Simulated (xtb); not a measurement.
# CH3I2In (SMILES [CH3][In]([I])[I]): GFN0-xTB

What is the energy change on altering one bond length of CH3I2In at GFN0-xTB? 

The calculation is run with xtb 6.7.1.

6 further runs of the same task are left out: 6 set aside as unsound or not needed.

## Step 1: Starting point

The species is CH3I2In (7 atoms), meant as a singlet with charge 0. SMILES: `[CH3][In]([I])[I]`. The shape comes from GFN2-xTB, which is rough for such elements, and wasn't checked as a minimum.

Bond lengths: C1–In2 2.229 Å, In2–I3 2.712 Å, In2–I4 2.711 Å, C1–H5 1.087 Å, C1–H6 1.087 Å, C1–H7 1.088 Å. Angles: C1–In2–I3 122.0°, C1–In2–I4 122.0°, I3–In2–I4 116.0°, In2–C1–H5 108.4°, In2–C1–H6 108.4°, In2–C1–H7 108.5°, H5–C1–H6 111.1°, H5–C1–H7 110.3°, H6–C1–H7 110.2°.

## Step 2: Energy and gradient at GFN0-xTB

struc.xyz

```xyz
7

C     -0.09359000     1.21453000     0.03600000
In     0.07641000    -1.00733000    -0.02876000
I      2.04759000    -2.33633000     1.27538000
I     -1.67799000    -2.54254000    -1.41295000
H     -1.13817000     1.48245000    -0.10299000
H      0.27317000     1.55898000     0.99999000
H      0.51258000     1.63024000    -0.76667000
```

Run with:

```
$ xtb struc.xyz --gfn 0 --json --grad -c 0 > run.log
```

The program printed, shortened:

```text
* xtb version 6.7.1
[...]
          :  # basis functions                  40          :
[...]
          :  # electrons                        24          :
[...]
 Zeroth order Hamiltonian       ...        0 min,  0.000 sec ( 10.537%)
[...]
         ::                     SUMMARY                     ::
         :::::::::::::::::::::::::::::::::::::::::::::::::::::
         :: total energy             -12.149909024904 Eh    ::
         :: gradient norm              0.023958501818 Eh/a0 ::
         :: HOMO-LUMO gap              3.227783823255 eV    ::
         ::.................................................::
         :: H0 energy                -12.162729313660 Eh    ::
         :: repulsion energy           0.076271953111 Eh    ::
         :: electrostat energy        -0.061697310002 Eh    ::
         :: -> Gsolv                   0.000000000000 Eh    ::
         ::    -> Gsasa                0.000000000000 Eh    ::
         ::    -> Gshift               0.000000000000 Eh    ::
         :: dispersion energy         -0.001754354353 Eh    ::
         :: short-range corr.          0.000000000000 Eh    ::
         :: add. restraining           0.000000000000 Eh    ::
         :: total charge               0.000000000000 e     ::
         :::::::::::::::::::::::::::::::::::::::::::::::::::::
[...]
        12        2.0000           -0.4187597             -11.3950 (HOMO)
        13                         -0.3001408              -8.1672 (LUMO)
[...]
     #   Z          covCN         q      C6AA      α(0)
     1   6 C        3.619    -0.568    38.833     9.080
     2  49 In       2.543     0.375   279.646    31.663
     3  53 I        0.849    -0.174   383.170    33.813
     4  53 I        0.849    -0.174   383.172    33.813
     5   1 H        0.926     0.181     1.201     1.714
     6   1 H        0.926     0.181     1.202     1.714
     7   1 H        0.925     0.179     1.212     1.721
[...]
     #   Z sym  total        # sym  WBO       # sym  WBO       # sym  WBO
 ---------------------------------------------------------------------------
     1   6 C    3.924 --     5 H    0.959     6 H    0.959     7 H    0.957
                             2 In   0.743     4 I    0.153     3 I    0.153
     2  49 In   2.635 --     4 I    0.909     3 I    0.908     1 C    0.743
     3  53 I    1.149 --     2 In   0.908     1 C    0.153
     4  53 I    1.149 --     2 In   0.909     1 C    0.153
     5   1 H    0.983 --     1 C    0.959
     6   1 H    0.983 --     1 C    0.959
     7   1 H    0.983 --     1 C    0.957
 ---------------------------------------------------------------------------
[...]
          | TOTAL ENERGY              -12.149909024904 Eh   |
          | GRADIENT NORM               0.023958501818 Eh/α |
          | HOMO-LUMO GAP               3.227783823255 eV   |
           -------------------------------------------------
[...]
```

Standard error:

```text
normal termination of xtb
```

Run time: 0.029 s. Hardware: 1 thread of Intel Xeon 6975P-C (Granite Rapids), shared host.

## Step 3: The distorted shape, same level

.CHRG

```
0
```

.UHF

```
0
```

in.coord

```
$coord angs
    -0.6849210     1.6132150    -0.3552270  C
    -0.5149210    -0.6086450    -0.4199870  In
     2.0475900    -2.3363300     1.2753800  I
    -2.2693210    -2.1438550    -1.8041770  I
    -1.7295010     1.8811350    -0.4942170  H
    -0.3181610     1.9576650     0.6087630  H
    -0.0787510     2.0289250    -1.1578970  H
$end
```

Run with:

```
$ xtb in.coord --grad --gfn 0 --json --parallel 1 | tee out.txt
```

The program printed, shortened:

```text
* xtb version 6.7.1
[...]
          :  # basis functions                  40          :
[...]
          :  # electrons                        24          :
[...]
 Zeroth order Hamiltonian       ...        0 min,  0.000 sec ( 10.964%)
[...]
         ::                     SUMMARY                     ::
         :::::::::::::::::::::::::::::::::::::::::::::::::::::
         :: total energy             -12.133264682610 Eh    ::
         :: gradient norm              0.028496911950 Eh/a0 ::
         :: HOMO-LUMO gap              2.202485190155 eV    ::
         ::.................................................::
         :: H0 energy                -12.139204432215 Eh    ::
         :: repulsion energy           0.068801163461 Eh    ::
         :: electrostat energy        -0.061171756497 Eh    ::
         :: -> Gsolv                   0.000000000000 Eh    ::
         ::    -> Gsasa                0.000000000000 Eh    ::
         ::    -> Gshift               0.000000000000 Eh    ::
         :: dispersion energy         -0.001689657360 Eh    ::
         :: short-range corr.          0.000000000000 Eh    ::
         :: add. restraining           0.000000000000 Eh    ::
         :: total charge              -0.000000000000 e     ::
         :::::::::::::::::::::::::::::::::::::::::::::::::::::
[...]
        12        2.0000           -0.4238877             -11.5346 (HOMO)
        13                         -0.3429479              -9.3321 (LUMO)
[...]
     #   Z          covCN         q      C6AA      α(0)
     1   6 C        3.619    -0.567    38.791     9.075
     2  49 In       2.063     0.364   377.873    42.034
     3  53 I        0.368    -0.169   369.007    33.221
     4  53 I        0.848    -0.172   383.029    33.807
     5   1 H        0.926     0.183     1.190     1.706
     6   1 H        0.926     0.181     1.198     1.712
     7   1 H        0.925     0.180     1.204     1.716
[...]
          | TOTAL ENERGY              -12.133264682610 Eh   |
          | GRADIENT NORM               0.028496911950 Eh/α |
          | HOMO-LUMO GAP               2.202485190155 eV   |
           -------------------------------------------------
[...]
```

Standard error:

```text
normal termination of xtb
```

Wall time 0.029 s (1 thread of Intel Xeon 6975P-C (Granite Rapids), shared host).

## Step 4: What came out

Level: GFN0-xTB.

| quantity | value |
| --- | --- |
| first shape: total energy | -12.14991 Eh |
| first shape: dipole moment | 4.61 D |
| first shape: HOMO energy | -11.39 eV |
| first shape: LUMO energy | -8.17 eV |
| first shape: HOMO–LUMO gap | 3.23 eV |
| first shape: dispersion energy | -4.61 kJ/mol |
| first shape: largest force on an atom | 0.679 eV/Å |
| first shape: mean polarisability (D4 model) | 113.5 bohr³ |
| distorted shape: total energy | -12.13326 Eh |
| distorted shape: dipole moment | 12.85 D |
| distorted shape: HOMO energy | -11.53 eV |
| distorted shape: LUMO energy | -9.33 eV |
| distorted shape: HOMO–LUMO gap | 2.20 eV |
| distorted shape: dispersion energy | -4.44 kJ/mol |
| distorted shape: largest force on an atom | 0.917 eV/Å |
| distorted shape: mean polarisability (D4 model) | 123.3 bohr³ |
| energy change with the In2–I3 bond stretched from 2.712 to 3.525 Å | 0.453 eV |

In words: With the In2–I3 bond stretched from 2.712 to 3.525 Å the energy rises by 0.45 eV (43.7 kJ/mol). The first shape isn't relaxed at this level, so the change isn't measured from a minimum. The largest force (first shape) is 0.68 eV/Å: the shape isn't a stationary point for this species at this level.
